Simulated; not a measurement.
**CH4OTe: relaxed scan of one distance, by script**

A script is to give a relaxed scan of one distance; the system is CH4OTe.

All numbers are computed with an electronic-structure code, driven from Python. Level of theory: Hartree-Fock/def2-SVP.

## Step 1: The structure

Bond lengths: O1–C2 1.342 Å, C2–Te3 2.131 Å, O1–H4 0.935 Å, C2–H5 1.099 Å, C2–H6 1.127 Å, Te3–H7 1.786 Å. Angles: O1–C2–Te3 107.9°, O1–C2–H5 110.5°, O1–C2–H6 110.1°, Te3–C2–H5 109.5°, Te3–C2–H6 109.2°, H5–C2–H6 109.5°, C2–O1–H4 108.3°, C2–Te3–H7 90.4°.

The script holds or builds the structure itself.

## Step 2: The script

Input file ch4ote.py:

```python
"""Relaxed scan of one distance in CH4OTe."""

import dft as az
import numpy as np

geometry_ang = [
    ("O", (-1.2632, 0.5427, -0.6234)),
    ("C", (-0.223, 0.305, 0.1912)),
    ("Te", (1.2241, -0.8135, -0.9031)),
    ("H", (-1.6706, -0.2744, -0.8258)),
    ("H", (-0.545, -0.2715, 1.07)),
    ("H", (0.2356, 1.2782, 0.5262)),
    ("H", (2.3034, -0.8345, 0.5192)),
]
molecule = az.Crystal.molecule()
for symbol, xyz in geometry_ang:
    molecule = molecule.atom(symbol, xyz)

job = (
    molecule.calculation()
    .basis(gaussian="def2-SVP")
    .functional("HF")
    .accuracy("medium")
)
symbols = [site.symbol for site in molecule.cartesian_sites]
pairs = [(0, 1), (0, 3), (1, 2), (1, 4), (1, 5), (2, 6)]
print("held (A)   E (eV)        ", "  ".join(f"{symbols[i]}{i}-{symbols[j]}{j}" for i, j in pairs))
for length in [0.86, 0.94, 1.01, 1.12, 1.26]:
    summary = job.relax(constraints=[az.DistanceConstraint((0, 3), at=length)], force_tolerance=0.02, max_steps=60).run().report
    xyz = np.array(summary["positions_ang"])
    print(f"{length:6.2f} {summary['free_energy_ev']:14.5f}  ", "  ".join(f"{np.linalg.norm(xyz[i] - xyz[j]):.3f}" for i, j in pairs))
```

## Step 3: Launch

Launch:

```console
> python ch4ote.py
```

Output:

```text
held (A)   E (eV)         O0-C1  O0-H3  C1-Te2  C1-H4  C1-H5  Te2-H6
DeckWarning: relax.constraints: the input's atoms, or those drawn, lie off the distances that are held; a relaxation that starts there is brought onto them ahead of its first SCF, by positions alone, an atom by 3.76e-2 Å at the most. With the symmetry [...]
  0.86   -10392.57761   1.373  0.860  2.194  1.090  1.085  1.651
  0.94   -10392.84261   1.374  0.940  2.195  1.090  1.085  1.650
  1.01   -10392.73058   1.374  1.010  2.195  1.090  1.085  1.650
  1.12   -10392.20116   1.374  1.120  2.200  1.090  1.086  1.651
  1.26   -10391.25531   1.373  1.260  2.200  1.090  1.087  1.651
```

(Warnings from the package without file and line, shortened, repeats left out.)

Wall time 2.6 min (1 thread of Intel Xeon 6975P-C (Granite Rapids), shared host); peak memory 0.24 GiB.

Lines on the test bed's own set-up are left out of the output.

## Step 4: The runs side by side

From the records of these 5 runs:

| run | distance (Å) | energy from run 2 (eV) | SCF cycles in all | CPU time (s) |
| --- | --- | --- | --- | --- |
| 1 | 0.86 | 0.2650 | 214 | 39 |
| 2 | 0.94 | 0.0000 | 222 | 40 |
| 3 | 1.01 | 0.1120 | 200 | 33 |
| 4 | 1.12 | 0.6415 | 129 | 21 |
| 5 | 1.26 | 1.5873 | 116 | 17 |

## Step 5: The relaxation of run 1, step by step

Step by step:

| step | energy from step 1 (eV) | largest force component (eV/Å) |
| --- | --- | --- |
| 1 | 0.0000 | 2.0859 |
| 2 | -0.0588 | 3.0471 |
| 3 | -0.2803 | 0.3922 |
| 4 | -0.2881 | 0.3208 |
| 5 | -0.3057 | 0.3508 |
| 6 | -0.3149 | 0.0650 |
| 7 | -0.3160 | 0.1007 |
| 8 | -0.3191 | 0.2498 |
| 9 | -0.3220 | 0.1034 |
| 10 | -0.3260 | 0.0196 |
| 11 | -0.3202 | 0.4128 |
| 12 | -0.3284 | 0.1161 |
| 13 | -0.3264 | 0.2000 |
| 14 | -0.3299 | 0.0852 |
| 15 | -0.3311 | 0.0760 |
| 16 | -0.3325 | 0.1253 |
| 17 | -0.3334 | 0.1414 |
| 18 | -0.3344 | 0.1497 |
| 19 | -0.3356 | 0.1303 |
| 20 | -0.3345 | 0.2114 |
| 21 | -0.3367 | 0.0207 |
| 22 | -0.3369 | 0.0193 |
| 23 | -0.3370 | 0.0165 |

Step 1 is the start. Steps 11, 13, 20 were tried and not accepted.

Before: Bond lengths: O1–C2 1.342 Å, C2–Te3 2.131 Å, O1–H4 0.935 Å, C2–H5 1.099 Å, C2–H6 1.127 Å, Te3–H7 1.786 Å. Angles: O1–C2–Te3 107.9°, O1–C2–H5 110.5°, O1–C2–H6 110.1°, Te3–C2–H5 109.5°, Te3–C2–H6 109.2°, H5–C2–H6 109.5°, C2–O1–H4 108.3°, C2–Te3–H7 90.4°.

After: Bond lengths: O1–C2 1.373 Å, C2–Te3 2.194 Å, O1–H4 0.860 Å, C2–H5 1.090 Å, C2–H6 1.085 Å, Te3–H7 1.651 Å. Angles: O1–C2–Te3 114.8°, O1–C2–H5 113.4°, O1–C2–H6 108.3°, Te3–C2–H5 105.9°, Te3–C2–H6 105.3°, H5–C2–H6 108.7°, C2–O1–H4 111.3°, C2–Te3–H7 94.2°.

## Step 6: Path of the relaxation of run 5

Step by step:

| step | E - E(step 1) (eV) | largest force component (eV/Å) |
| --- | --- | --- |
| 1 | 0.0000 | 3.1157 |
| 2 | -0.2236 | 3.2429 |
| 3 | -0.4640 | 0.5497 |
| 4 | -0.4744 | 0.5716 |
| 5 | -0.5063 | 0.3396 |
| 6 | -0.5167 | 0.1267 |
| 7 | -0.5180 | 0.2480 |
| 8 | -0.5235 | 0.0757 |
| 9 | -0.5247 | 0.0296 |
| 10 | -0.5247 | 0.0532 |
| 11 | -0.5248 | 0.0185 |

Step 1 is the start.

Before: Bond lengths: O1–C2 1.342 Å, C2–Te3 2.131 Å, O1–H4 0.935 Å, C2–H5 1.099 Å, C2–H6 1.127 Å, Te3–H7 1.786 Å. Angles: O1–C2–Te3 107.9°, O1–C2–H5 110.5°, O1–C2–H6 110.1°, Te3–C2–H5 109.5°, Te3–C2–H6 109.2°, H5–C2–H6 109.5°, C2–O1–H4 108.3°, C2–Te3–H7 90.4°.

After: Bond lengths: O1–C2 1.373 Å, C2–Te3 2.200 Å, C2–H5 1.090 Å, C2–H6 1.087 Å, Te3–H7 1.651 Å. Angles: O1–C2–Te3 112.8°, O1–C2–H5 114.2°, O1–C2–H6 107.2°, Te3–C2–H5 106.2°, Te3–C2–H6 107.1°, H5–C2–H6 109.2°, C2–Te3–H7 94.7°.

## Step 7: Summary of results

```
                  quantity     value
             runs compared         5
           range of energy  1.587 eV
lowest point, distance (Å)      0.94
```

What this shows: The curve has its lowest point inside the range, at 0.94. The ends stand 0.265 and 1.59 eV above it. The distance scanned is the script's pair 0, 3. Run 1: The relaxation took 19 moves; the largest shift is 1.063 Å, of atom 7 (H). So large a move can change the bonding: the results belong to the relaxed structure. Run 5: The relaxation took 10 moves; the largest shift is 0.671 Å, of atom 7 (H). Reading the output:
- The energies are electronic: no zero-point or thermal terms, and the basis set is short of its limit.
- def2 sets replace the cores of elements past krypton by effective core potentials.
